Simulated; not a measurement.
# Si3B: one candidate structure, part 3 of 4

Aim: relax Si3B from this start, A15 type (Pm-3n, No. 223), and see where it ends.

DFT PBE, scalar-relativistic, plane waves, PAW. Earlier steps stand in the parts before.

## 6. Rattled and relaxed without symmetry

Atoms are moved at random (σ = 0.15 Å a coordinate) and the cell is strained at random by about 1.5 %.

Contents of input.yaml:

```yaml
crystal:
  lattice:
    - [4.668255747, -0.0421049174, -0.0450215582]
    - [-0.0421049174, 4.5638036508, 0.0668508697]
    - [-0.0450215582, 0.0668508697, 4.6077327717]
  atoms:
    - { symbol: Si, position: [1.0644473081, 0.4863494189, 0.2464602476] }
    - { symbol: Si, position: [-0.0757556618, 0.4442710362, 0.7155844017] }
    - { symbol: Si, position: [0.2403951831, 0.0388920294, 0.5888039508] }
    - { symbol: Si, position: [0.7241973512, 0.0129625577, 0.4486729434] }
    - { symbol: Si, position: [0.5014495408, 0.770999258, -0.0015926795] }
    - { symbol: Si, position: [0.5226396669, 0.2650023041, -0.0225199947] }
    - { symbol: B, position: [0.0199152366, 0.0046710545, 1.0161517649] }
    - { symbol: B, position: [0.5027113752, 0.4768523412, 0.5084393658] }
basis:
  ecutwfc: 420
kpoints:
  mp_grid: { grid: [6, 6, 6] }
hamiltonian:
  xc: pbe
scf:
  occupations: { method: gaussian, width: 0.1 }
output:
  forces: true
  stress: true
  eigenvalues: true
relax:
  adjacent_minimum: "off"
  f_tol: 0.015
  max_steps: 120
  cell: { stress_tol: 0.15 }
```

Launch:

```bash
dft run input.yaml --threads 1 --pin off --max-ram 2560MiB --backend cpu --events-out ev --progress --plain --runs-dir out
```

What it wrote:

```text
Warning: RAYON_NUM_THREADS=1 ignored (pool sized by the plan → 1); use --threads N
Engine: dft, aarch64-unknown-linux-gnu
Pseudopotentials: kind: paw
Pseudopotential: Si, paw, valence charge 4, recommended cutoff 420 eV (normal), Si.paw
Pseudopotential: B, paw, valence charge 3, recommended cutoff 420 eV (normal), B.paw
Functional definition: PBE
  parameter kappa = 0.804
  parameter beta = 0.06672455060314922
  exchange = pbe_x(kappa = kappa, mu = beta*pi^2/3)
  correlation = pbe_c(beta = beta)
Crystal: 8 atoms, lattice volume = 98.130 Å³
Basis set: ecut = 420 eV, 1917 PW (Γ), exchange–correlation on 64×64×64 points (8 copies of the dense FFT grid, shifted against one another)
Bands: 23, of which v1, the nominal top of the filled ones, is band 15 counted from 1 (14 counted from 0)
Symmetry: 1 space group operations
Space group: P1 (ITA 1), of the structure as read, at distance tolerance 4.6e-5 Å
k-points: 112 of 216 (time reversal used)
Non-local potential: Si, projectors of the file, l = 0: 2, l = 1: 2, l = 2: 2
Non-local potential: B, projectors of the file, l = 0: 2, l = 1: 2, l = 2: 1
PAW form: soft (Blöchl's): semilocal exchange-correlation on the pseudo side does not see the compensation charge
PAW one-centre angular grid: Si, 110 points (default); XC on 64 Gauss nodes
PAW one-centre angular grid: B, 110 points (default); XC on 64 Gauss nodes
Initial density: superposition of atomic densities (neutral atoms: chi_scale 0, normalization atom), corrected by the library's trained network
Initial wavefunctions: pseudopotential atomic-orbital guess
Functional: x = pbe(κ = 0.804, μ = 0.2195149727645171), c = pbe(β = 0.06672455060314922)
SCF iter   1: F=—  HF=-4118.487285 eV  |F-HF|=—  |Δ(HF+E_count)|=         —  Δρ=4.03e-3  dr2=1.75e-2  ethr=1.77e-3  ⟨swp⟩=6.0  Hψ=14327  notcnv=0  defer=8
preconditioner: auto → Kerker (q_TF=auto, 2.239 Å⁻¹)  [metal: Δε(μ)=0.007 eV  Ē_g=8.415 eV  σ=0.100 eV  W_gap=0.04  n_scr=18 (ndim 8)  ℏωp=20.5 eV  f_vac=0.000  D(μ)=3.80/eV (n_scr^D=26)]
SCF iter   2: F=—  HF=-4118.485740 eV  |F-HF|=—  |Δ(HF+E_count)|=   1.55e-3  Δρ=2.22e-3  dr2=4.32e-3  ethr=5.84e-5  ⟨swp⟩=1.0  Hψ=3486  notcnv=0  defer=8
SCF iter   3: F=—  HF=-4118.485474 eV  |F-HF|=—  |Δ(HF+E_count)|=   2.65e-4  Δρ=3.58e-4  dr2=1.02e-4  ethr=1.44e-5  ⟨swp⟩=2.4  Hψ=3752  notcnv=0  defer=8
SCF iter   4: F=—  HF=-4118.485469 eV  |F-HF|=—  |Δ(HF+E_count)|=   4.91e-6  Δρ=5.59e-5  dr2=3.03e-6  ethr=3.41e-7  ⟨swp⟩=2.0  Hψ=3971  notcnv=0  defer=8
SCF iter   5: F=—  HF=-4118.485497 eV  |F-HF|=—  |Δ(HF+E_count)|=   2.83e-5  Δρ=1.35e-5  dr2=3.07e-7  ethr=1.01e-8  ⟨swp⟩=2.8  Hψ=4084  notcnv=0  defer=8
SCF iter   6: F=-4118.485497 eV  HF=-4118.485497 eV  |F-HF|=3.18e-9  |Δ(HF+E_count)|=   4.45e-8  Δρ=3.54e-6  dr2=1.15e-8  ethr=3.33e-10  ⟨swp⟩=8.4  Hψ=11149  notcnv=0
SCF 1 converged in 6 iterations: F = -4118.485497 eV  dr2 = 1.15e-8
relax step   1: F+E_penalty+E_count = -4118.48549743 eV  Δ(F+E_penalty+E_count) = +0.000e0 eV  max|allowed force component| = 1.314e0 eV/Å  Δτ_max = 0.0000 Å  P = +7.777 GPa  Ω = 98.130 Å³  (6 SCF iters, dr2 threshold 1.00e-7 eV, accepted)
[... from here on, the SCF cycles and remarks between the steps are left out ...]
relax step   2: F+E_penalty+E_count = -4119.11911677 eV  Δ(F+E_penalty+E_count) = -6.336e-1 eV  max|allowed force component| = 1.037e0 eV/Å  Δτ_max = 0.1102 Å  P = +2.623 GPa  Ω = 101.630 Å³  energy of the carried Pulay correction = -1.364e-3 eV  (5 SCF iters, dr2 threshold 8.00e-7 eV, accepted)
relax step   3: F+E_penalty+E_count = -4119.84374912 eV  Δ(F+E_penalty+E_count) = -7.246e-1 eV  max|allowed force component| = 1.304e0 eV/Å  Δτ_max = 0.2000 Å  P = -0.832 GPa  Ω = 104.617 Å³  energy of the carried Pulay correction = -2.492e-3 eV  (6 SCF iters, dr2 threshold 8.00e-7 eV, accepted)
relax step   4: F+E_penalty+E_count = -4120.35831543 eV  Δ(F+E_penalty+E_count) = -5.146e-1 eV  max|allowed force component| = 9.255e-1 eV/Å  Δτ_max = 0.1956 Å  P = -0.913 GPa  Ω = 105.536 Å³  energy of the carried Pulay correction = -2.832e-3 eV  (6 SCF iters, dr2 threshold 8.00e-7 eV, accepted)
relax step   5: F+E_penalty+E_count = -4120.98655708 eV  Δ(F+E_penalty+E_count) = -6.282e-1 eV  max|allowed force component| = 5.093e-1 eV/Å  Δτ_max = 0.2000 Å  P = +0.367 GPa  Ω = 106.061 Å³  energy of the carried Pulay correction = -3.025e-3 eV  (6 SCF iters, dr2 threshold 8.00e-7 eV, accepted)
relax step   6: F+E_penalty+E_count = -4121.65085124 eV  Δ(F+E_penalty+E_count) = -6.643e-1 eV  max|allowed force component| = 8.979e-1 eV/Å  Δτ_max = 0.1959 Å  P = +2.556 GPa  Ω = 106.565 Å³  energy of the carried Pulay correction = -3.209e-3 eV  (7 SCF iters, dr2 threshold 8.00e-7 eV, accepted)
relax step   7: F+E_penalty+E_count = -4122.19266906 eV  Δ(F+E_penalty+E_count) = -5.418e-1 eV  max|allowed force component| = 9.361e-1 eV/Å  Δτ_max = 0.1947 Å  P = +3.363 GPa  Ω = 107.512 Å³  energy of the carried Pulay correction = -3.554e-3 eV  (7 SCF iters, dr2 threshold 8.00e-7 eV, accepted)
relax step   8: F+E_penalty+E_count = -4122.63272032 eV  Δ(F+E_penalty+E_count) = -4.401e-1 eV  max|allowed force component| = 5.783e-1 eV/Å  Δτ_max = 0.1948 Å  P = +1.343 GPa  Ω = 109.949 Å³  energy of the carried Pulay correction = -4.424e-3 eV  (6 SCF iters, dr2 threshold 8.00e-7 eV, accepted)
relax step   9: F+E_penalty+E_count = -4122.90339712 eV  Δ(F+E_penalty+E_count) = -2.707e-1 eV  max|allowed force component| = 3.035e-1 eV/Å  Δτ_max = 0.2000 Å  P = +0.159 GPa  Ω = 112.018 Å³  energy of the carried Pulay correction = -5.148e-3 eV  (6 SCF iters, dr2 threshold 8.00e-7 eV, accepted)
relax step  10: F+E_penalty+E_count = -4123.07972990 eV  Δ(F+E_penalty+E_count) = -1.763e-1 eV  max|allowed force component| = 3.563e-1 eV/Å  Δτ_max = 0.1934 Å  P = -0.236 GPa  Ω = 113.136 Å³  energy of the carried Pulay correction = -5.533e-3 eV  (6 SCF iters, dr2 threshold 8.00e-7 eV, accepted)
relax step  11: F+E_penalty+E_count = -4123.19067457 eV  Δ(F+E_penalty+E_count) = -1.109e-1 eV  max|allowed force component| = 4.241e-1 eV/Å  Δτ_max = 0.1349 Å  P = -0.017 GPa  Ω = 114.027 Å³  energy of the carried Pulay correction = -5.837e-3 eV  (6 SCF iters, dr2 threshold 8.00e-7 eV, accepted)
relax step  12: F+E_penalty+E_count = -4123.27246883 eV  Δ(F+E_penalty+E_count) = -8.179e-2 eV  max|allowed force component| = 3.797e-1 eV/Å  Δτ_max = 0.0786 Å  P = +0.219 GPa  Ω = 114.325 Å³  energy of the carried Pulay correction = -5.938e-3 eV  (6 SCF iters, dr2 threshold 8.00e-7 eV, accepted)
relax step  13: F+E_penalty+E_count = -4123.35026605 eV  Δ(F+E_penalty+E_count) = -7.780e-2 eV  max|allowed force component| = 3.278e-1 eV/Å  Δτ_max = 0.1014 Å  P = -0.214 GPa  Ω = 114.491 Å³  energy of the carried Pulay correction = -5.995e-3 eV  (6 SCF iters, dr2 threshold 8.00e-7 eV, accepted)
relax step  14: F+E_penalty+E_count = -4123.44144748 eV  Δ(F+E_penalty+E_count) = -9.118e-2 eV  max|allowed force component| = 3.092e-1 eV/Å  Δτ_max = 0.1949 Å  P = -0.168 GPa  Ω = 114.108 Å³  energy of the carried Pulay correction = -5.865e-3 eV  (6 SCF iters, dr2 threshold 8.00e-7 eV, accepted)
relax step  15: F+E_penalty+E_count = -4123.46271216 eV  Δ(F+E_penalty+E_count) = -2.126e-2 eV  max|allowed force component| = 3.763e-1 eV/Å  Δτ_max = 0.1593 Å  P = +0.068 GPa  Ω = 113.814 Å³  energy of the carried Pulay correction = -5.765e-3 eV  (5 SCF iters, dr2 threshold 8.00e-7 eV, accepted)
relax step  16: F+E_penalty+E_count = -4123.43582076 eV  Δ(F+E_penalty+E_count) = +2.689e-2 eV  max|allowed force component| = 5.016e-1 eV/Å  Δτ_max = 0.1682 Å  P = -0.141 GPa  Ω = 114.397 Å³  energy of the carried Pulay correction = -5.963e-3 eV  (6 SCF iters, dr2 threshold 8.00e-7 eV, rejected (line search))
relax step  17: F+E_penalty+E_count = -4123.50604650 eV  Δ(F+E_penalty+E_count) = -4.333e-2 eV  max|allowed force component| = 1.931e-1 eV/Å  Δτ_max = 0.0774 Å  P = -0.154 GPa  Ω = 113.960 Å³  energy of the carried Pulay correction = -5.815e-3 eV  (8 SCF iters, accepted)
relax step  18: F+E_penalty+E_count = -4123.53429491 eV  Δ(F+E_penalty+E_count) = -2.825e-2 eV  max|allowed force component| = 3.354e-1 eV/Å  Δτ_max = 0.0681 Å  P = +0.034 GPa  Ω = 113.681 Å³  energy of the carried Pulay correction = -5.719e-3 eV  (6 SCF iters, dr2 threshold 8.00e-7 eV, accepted)
relax step  19: F+E_penalty+E_count = -4123.54490882 eV  Δ(F+E_penalty+E_count) = -1.061e-2 eV  max|allowed force component| = 5.572e-1 eV/Å  Δτ_max = 0.0702 Å  P = +0.550 GPa  Ω = 112.678 Å³  energy of the carried Pulay correction = -5.376e-3 eV  (6 SCF iters, dr2 threshold 8.00e-7 eV, accepted)
relax step  20: F+E_penalty+E_count = -4123.59383658 eV  Δ(F+E_penalty+E_count) = -4.893e-2 eV  max|allowed force component| = 1.725e-1 eV/Å  Δτ_max = 0.0784 Å  P = -0.263 GPa  Ω = 113.075 Å³  energy of the carried Pulay correction = -5.512e-3 eV  (6 SCF iters, dr2 threshold 8.00e-7 eV, accepted)
relax step  21: F+E_penalty+E_count = -4123.57350334 eV  Δ(F+E_penalty+E_count) = +2.033e-2 eV  max|allowed force component| = 3.690e-1 eV/Å  Δτ_max = 0.1747 Å  P = +0.201 GPa  Ω = 113.538 Å³  energy of the carried Pulay correction = -5.671e-3 eV  (6 SCF iters, dr2 threshold 8.00e-7 eV, rejected (line search))
relax step  22: F+E_penalty+E_count = -4123.60816956 eV  Δ(F+E_penalty+E_count) = -1.433e-2 eV  max|allowed force component| = 1.143e-1 eV/Å  Δτ_max = 0.0868 Å  P = +0.074 GPa  Ω = 113.265 Å³  energy of the carried Pulay correction = -5.577e-3 eV  (8 SCF iters, accepted)
relax step  23: F+E_penalty+E_count = -4123.61009515 eV  Δ(F+E_penalty+E_count) = -1.926e-3 eV  max|allowed force component| = 4.463e-2 eV/Å  Δτ_max = 0.0328 Å  P = -0.010 GPa  Ω = 113.142 Å³  energy of the carried Pulay correction = -5.535e-3 eV  (5 SCF iters, dr2 threshold 8.00e-7 eV, accepted)
relax step  24: F+E_penalty+E_count = -4123.60987086 eV  Δ(F+E_penalty+E_count) = +2.243e-4 eV  max|allowed force component| = 5.315e-2 eV/Å  Δτ_max = 0.0203 Å  P = +0.013 GPa  Ω = 113.272 Å³  energy of the carried Pulay correction = -5.580e-3 eV  (5 SCF iters, dr2 threshold 2.84e-7 eV, rejected (line search))
relax step  25: F+E_penalty+E_count = -4123.61088341 eV  Δ(F+E_penalty+E_count) = -7.883e-4 eV  max|allowed force component| = 1.431e-2 eV/Å  Δτ_max = 0.0078 Å  P = -0.004 GPa  Ω = 113.192 Å³  energy of the carried Pulay correction = -5.552e-3 eV  (7 SCF iters, accepted)
relax step  26: F+E_penalty+E_count = -4123.72985202 eV  Δ(F+E_penalty+E_count) = -1.190e-1 eV  max|allowed force component| = 2.829e-2 eV/Å  Δτ_max = 0.0000 Å  P = +0.684 GPa  Ω = 113.192 Å³  stress off target by 1.50e0 GPa  SCF on the basis re-selected at this cell (its energy is not comparable with the rows above)  (6 SCF iters)
relax step  27: F+E_penalty+E_count = -4123.73666481 eV  Δ(F+E_penalty+E_count) = -6.813e-3 eV  max|allowed force component| = 5.496e-2 eV/Å  Δτ_max = 0.0282 Å  P = +0.238 GPa  Ω = 113.849 Å³  energy of the carried Pulay correction = -2.694e-4 eV  (5 SCF iters, dr2 threshold 8.00e-7 eV, accepted)
relax step  28: F+E_penalty+E_count = -4123.74181681 eV  Δ(F+E_penalty+E_count) = -5.152e-3 eV  max|allowed force component| = 6.223e-2 eV/Å  Δτ_max = 0.0378 Å  P = -0.087 GPa  Ω = 114.486 Å³  energy of the carried Pulay correction = -5.355e-4 eV  (5 SCF iters, dr2 threshold 6.18e-7 eV, accepted)
relax step  29: F+E_penalty+E_count = -4123.76110834 eV  Δ(F+E_penalty+E_count) = -1.929e-2 eV  max|allowed force component| = 1.343e-1 eV/Å  Δτ_max = 0.0711 Å  P = +0.029 GPa  Ω = 114.960 Å³  energy of the carried Pulay correction = -7.400e-4 eV  (5 SCF iters, dr2 threshold 5.94e-7 eV, accepted)
relax step  30: F+E_penalty+E_count = -4123.77237413 eV  Δ(F+E_penalty+E_count) = -1.127e-2 eV  max|allowed force component| = 2.515e-1 eV/Å  Δτ_max = 0.1173 Å  P = +0.077 GPa  Ω = 116.043 Å³  energy of the carried Pulay correction = -1.233e-3 eV  (5 SCF iters, dr2 threshold 8.00e-7 eV, accepted)
relax step  31: F+E_penalty+E_count = -4123.79822605 eV  Δ(F+E_penalty+E_count) = -2.585e-2 eV  max|allowed force component| = 2.035e-1 eV/Å  Δτ_max = 0.0382 Å  P = -0.383 GPa  Ω = 116.947 Å³  energy of the carried Pulay correction = -1.663e-3 eV  (5 SCF iters, dr2 threshold 8.00e-7 eV, accepted)
relax step  32: F+E_penalty+E_count = -4123.79829237 eV  Δ(F+E_penalty+E_count) = -6.631e-5 eV  max|allowed force component| = 1.842e-1 eV/Å  Δτ_max = 0.0797 Å  P = +0.588 GPa  Ω = 116.605 Å³  energy of the carried Pulay correction = -1.488e-3 eV  (5 SCF iters, dr2 threshold 8.00e-7 eV, rejected (line search))
relax step  33: F+E_penalty+E_count = -4123.81136680 eV  Δ(F+E_penalty+E_count) = -1.314e-2 eV  max|allowed force component| = 9.027e-2 eV/Å  Δτ_max = 0.0388 Å  P = +0.018 GPa  Ω = 116.787 Å³  energy of the carried Pulay correction = -1.579e-3 eV  (7 SCF iters, accepted)
relax step  34: F+E_penalty+E_count = -4123.80235327 eV  Δ(F+E_penalty+E_count) = +9.014e-3 eV  max|allowed force component| = 1.780e-1 eV/Å  Δτ_max = 0.1000 Å  P = -0.596 GPa  Ω = 118.418 Å³  energy of the carried Pulay correction = -2.443e-3 eV  (5 SCF iters, dr2 threshold 5.09e-7 eV, rejected (line search))
relax step  35: F+E_penalty+E_count = -4123.81628027 eV  Δ(F+E_penalty+E_count) = -4.913e-3 eV  max|allowed force component| = 3.303e-2 eV/Å  Δτ_max = 0.0500 Å  P = +0.042 GPa  Ω = 117.252 Å³  energy of the carried Pulay correction = -1.810e-3 eV  (7 SCF iters, accepted)
relax step  36: F+E_penalty+E_count = -4123.81629612 eV  Δ(F+E_penalty+E_count) = -1.585e-5 eV  max|allowed force component| = 3.187e-2 eV/Å  Δτ_max = 0.0241 Å  P = -0.056 GPa  Ω = 117.548 Å³  energy of the carried Pulay correction = -1.966e-3 eV  (5 SCF iters, dr2 threshold 1.43e-7 eV, accepted)
relax step  37: F+E_penalty+E_count = -4123.81686129 eV  Δ(F+E_penalty+E_count) = -5.652e-4 eV  max|allowed force component| = 7.037e-3 eV/Å  Δτ_max = 0.0089 Å  P = -0.009 GPa  Ω = 117.413 Å³  energy of the carried Pulay correction = -1.894e-3 eV  (4 SCF iters, dr2 threshold 1.49e-7 eV, accepted)
relax step  38: F+E_penalty+E_count = -4123.82056607 eV  Δ(F+E_penalty+E_count) = -3.705e-3 eV  max|allowed force component| = 7.079e-3 eV/Å  Δτ_max = 0.0000 Å  P = +0.005 GPa  Ω = 117.413 Å³  stress off target by 8.32e-2 GPa  SCF on the basis re-selected at this cell (its energy is not comparable with the rows above)  (5 SCF iters)
basis re-selected at this cell: Δ(F+E_penalty+E_count) = -3.705e-3 eV, ΔP = +0.014 GPa vs the last step (what re-selecting the basis moved, of the pressure what is left beyond the Pulay correction that the steps carried, after the strain that the cell walked since its last selection, with what the two solves' SCF thresholds leave and, on support functions, any second-order correction that the steps lacked; it is no measure of the basis error at this ecutwfc). This SCF's stress stands 8.32e-2 GPa from its target on what of the cell is left free (relax.cell.stress_tol is 1.50e-1 GPa) and its largest allowed force component is 7.08e-3 eV/Å (relax.f_tol is 1.50e-2 eV/Å): within both
SCF converged after 5 iterations
Free energy (F): -4123.820566 eV
Harris-Foulkes:  -4123.820566 eV  (|F-HF|=3.64e-12)
Internal energy: -4123.815234 eV  (E = F + TS)
E sigma→0 (E₀):  -4123.817900 eV
Entropy (-TS):   -0.005332 eV (-0.667 meV/atom)
Fermi energy:    8.248512 eV
--- Per-component energies (eV) ---
  E_band       = 84.064145
  E_kinetic    = 338.690293
  E_local      = -144.623208  (includes V_loc(G=0)·N_el)
  E_nonlocal   = 177.717895
  E_hartree    = 44.776412
  E_xc         = -396.248490
  E_vxc        = -358.043253  (∫ρ·V_xc dr)
  E_paw        = -3232.816103  (= ΣΔE_a)
  E_vpaw       = -19.230432  (= ΣTr[D̂ρ^β])
  E_aug_tail   = 0.000032  (compensation charges beyond the density's cutoff)
  E_ewald      = -911.312065
  E_smearing   = -0.005332  (= −TS)
  E_closure    = 0.000000  (closes the sum)
  Σ components = -4123.820566   (vs F -4123.820566, Δ=0.00e0)
--- Forces (eV/Å), atoms counted from 1 ---
  atom   1  Si     0.00187361     0.00680012    -0.00086416
  atom   2  Si     0.00115049    -0.00104471    -0.00116796
  atom   3  Si    -0.00294436    -0.00279606     0.00334665
  atom   4  Si    -0.00646793     0.00330236    -0.00266365
  atom   5  Si    -0.00058518    -0.00286506     0.00211547
  atom   6  Si    -0.00177805     0.00262017    -0.00100691
  atom   7  B      0.00167296    -0.00291427    -0.00219156
  atom   8  B      0.00707906    -0.00310295     0.00243203
  max |Σ_I F_I| component: 6.11e-7 eV/Å
--- Stress (GPa, compression-positive) ---
        0.034923      -0.051154      -0.024489
       -0.051154       0.004592       0.021932
       -0.024489       0.021932      -0.023679
  P = ⅓ Tr σ = 0.0053 GPa (0.053 kbar)
--- Band table (eV; the first three rows and the last of 112) ---
  k-point 0: bands = ["-5.1965", "-1.5487", "-1.3034", "-0.3727", "-0.2295", "1.9624", "2.2212", "4.4837", "4.6776", "5.4184", "5.6765", "7.0615", "7.3585", "8.1645", "8.6493", "9.6368", "10.2551", "10.8393", "10.9686", "11.3628", "11.6252", "12.1660", "12.6506"]
  k-point 1: bands = ["-4.9194", "-1.2991", "-1.0712", "-0.3002", "-0.0054", "1.6245", "2.3612", "3.6055", "4.6324", "4.9981", "5.4248", "5.6678", "7.0441", "7.4377", "7.8779", "9.9022", "10.4008", "10.6709", "11.3397", "11.7180", "11.9157", "12.4845", "12.8234"]
  k-point 2: bands = ["-4.1015", "-1.2345", "-0.5683", "-0.2102", "0.6308", "1.2529", "2.3726", "3.0011", "3.7837", "4.1026", "4.3415", "5.2891", "6.0321", "6.4464", "6.7167", "8.7228", "9.6182", "10.1061", "11.1443", "12.3331", "12.9847", "13.3266", "13.9009"]
  k-point 111: bands = ["-2.1127", "-1.6368", "-1.3329", "-0.5799", "-0.1940", "0.1465", "1.5761", "2.0052", "5.3099", "5.4599", "5.8914", "6.2938", "6.6239", "6.8338", "7.2771", "8.7223", "9.0064", "9.5759", "10.1683", "10.5372", "10.8554", "11.5268", "12.3776"]
--- Relaxed structure (36 steps of the walk, 31 accepted, 2 SCFs on fresh bases) ---
  F+E_penalty+E_count = -4123.82056607 eV   max|allowed force component| = 7.079e-3 eV/Å   (the final SCF, on the basis selected at the relaxed cell)
  cell:  # Å, volume = 117.4129 Å³
    - [5.837278140477364, -0.4978754545205684, -0.10052998848363102]
    - [-0.48872793862042746, 5.583182440586081, 0.18031371506561608]
    - [-0.12563236817981993, 0.21420119636628027, 3.638237885291024]
  atoms:
    - { symbol: Si, position: [1.0629278326213496, 0.47583198121301196, 0.17690686175272982] }
    - { symbol: Si, position: [-0.1616221660999531, 0.5704153310331102, 0.6360014582351261] }
    - { symbol: Si, position: [0.2388146795089508, 0.04847813867639775, 0.6766094396959995] }
    - { symbol: Si, position: [0.7511836878628373, -0.04807156578605042, 0.3457744931762889] }
    - { symbol: Si, position: [0.41120830404174613, 0.7416844203494701, 0.013526980841873901] }
    - { symbol: Si, position: [0.5121353069237958, 0.3596732648786496, -0.017737163706112447] }
    - { symbol: B, position: [0.07854508947907131, 0.11745743940943314, 1.1661694563402165] }
    - { symbol: B, position: [0.6068072657622019, 0.23453099022597731, 0.5027484736638782] }
```

Wall time 20 min (1 thread of Arm Neoverse V1, shared host); peak memory 0.54 GiB.

Step by step:

| step | E - E(step 1) (eV/cell) | largest force component (eV/Å) | pressure (GPa) | volume (Å³) |
| --- | --- | --- | --- | --- |
| 1 | 0.0000 | 1.3138 | 7.78 | 98.13 |
| 2 | -0.6336 | 1.0369 | 2.62 | 101.63 |
| 3 | -1.3583 | 1.3041 | -0.83 | 104.62 |
| 4 | -1.8728 | 0.9255 | -0.91 | 105.54 |
| 5 | -2.5011 | 0.5093 | 0.37 | 106.06 |
| 6 | -3.1654 | 0.8979 | 2.56 | 106.56 |
| 7 | -3.7072 | 0.9361 | 3.36 | 107.51 |
| 8 | -4.1472 | 0.5783 | 1.34 | 109.95 |
| 9 | -4.4179 | 0.3035 | 0.16 | 112.02 |
| 10 | -4.5942 | 0.3563 | -0.24 | 113.14 |
| 11 | -4.7052 | 0.4241 | -0.02 | 114.03 |
| 12 | -4.7870 | 0.3797 | 0.22 | 114.33 |
| 13 | -4.8648 | 0.3278 | -0.21 | 114.49 |
| 14 | -4.9560 | 0.3092 | -0.17 | 114.11 |
| 15 | -4.9772 | 0.3763 | 0.07 | 113.81 |
| 16 | -4.9503 | 0.5016 | -0.14 | 114.40 |
| 17 | -5.0206 | 0.1931 | -0.15 | 113.96 |
| 18 | -5.0488 | 0.3354 | 0.03 | 113.68 |
| 19 | -5.0594 | 0.5572 | 0.55 | 112.68 |
| 20 | -5.1083 | 0.1725 | -0.26 | 113.07 |
| 21 | -5.0880 | 0.3690 | 0.20 | 113.54 |
| 22 | -5.1227 | 0.1143 | 0.07 | 113.26 |
| 23 | -5.1246 | 0.0446 | -0.01 | 113.14 |
| 24 | -5.1244 | 0.0531 | 0.01 | 113.27 |
| 25 | -5.1254 | 0.0143 | 0.00 | 113.19 |
| 26 | -5.2444 | 0.0283 | 0.68 | 113.19 |
| 27 | -5.2512 | 0.0550 | 0.24 | 113.85 |
| 28 | -5.2563 | 0.0622 | -0.09 | 114.49 |
| 29 | -5.2756 | 0.1343 | 0.03 | 114.96 |
| 30 | -5.2869 | 0.2515 | 0.08 | 116.04 |
| 31 | -5.3127 | 0.2035 | -0.38 | 116.95 |
| 32 | -5.3128 | 0.1842 | 0.59 | 116.60 |
| 33 | -5.3259 | 0.0903 | 0.02 | 116.79 |
| 34 | -5.3169 | 0.1780 | -0.60 | 118.42 |
| 35 | -5.3308 | 0.0330 | 0.04 | 117.25 |
| 36 | -5.3308 | 0.0319 | -0.06 | 117.55 |
| 37 | -5.3314 | 0.0070 | -0.01 | 117.41 |
| 38 | -5.3351 | 0.0071 | 0.01 | 117.41 |

Step 1 is the start. Steps 26, 38 each repeat the geometry before them on a plane-wave basis chosen anew, so the energy can jump there without any move. Steps 16, 21, 24, 32, 34 were tried and not accepted.

|  | before | after | change |
| --- | --- | --- | --- |
| a (Å) | 4.669 | 5.859 | +25.5 % |
| b (Å) | 4.564 | 5.607 | +22.8 % |
| c (Å) | 4.608 | 3.647 | -20.9 % |
| α (°) | 88.32 | 84.63 | -4.2 % |
| β (°) | 91.12 | 93.23 | +2.3 % |
| γ (°) | 91.05 | 99.90 | +9.7 % |
| volume (Å³/atom) | 12.27 | 14.68 | +19.7 % |
| shortest distance (Å) | 2.176 | 2.031 | -6.6 % |
| space group (0.01 Å) | P1 | P1 | same |

Change from the reference: -700.6 meV/atom, +15.9 % in volume, space group P1 at a tolerance of 0.1 Å. It fell into a lower structure: the start was a saddle or a shallow minimum. That structure is relaxed properly next.

(Continued in part 4 of 4.)
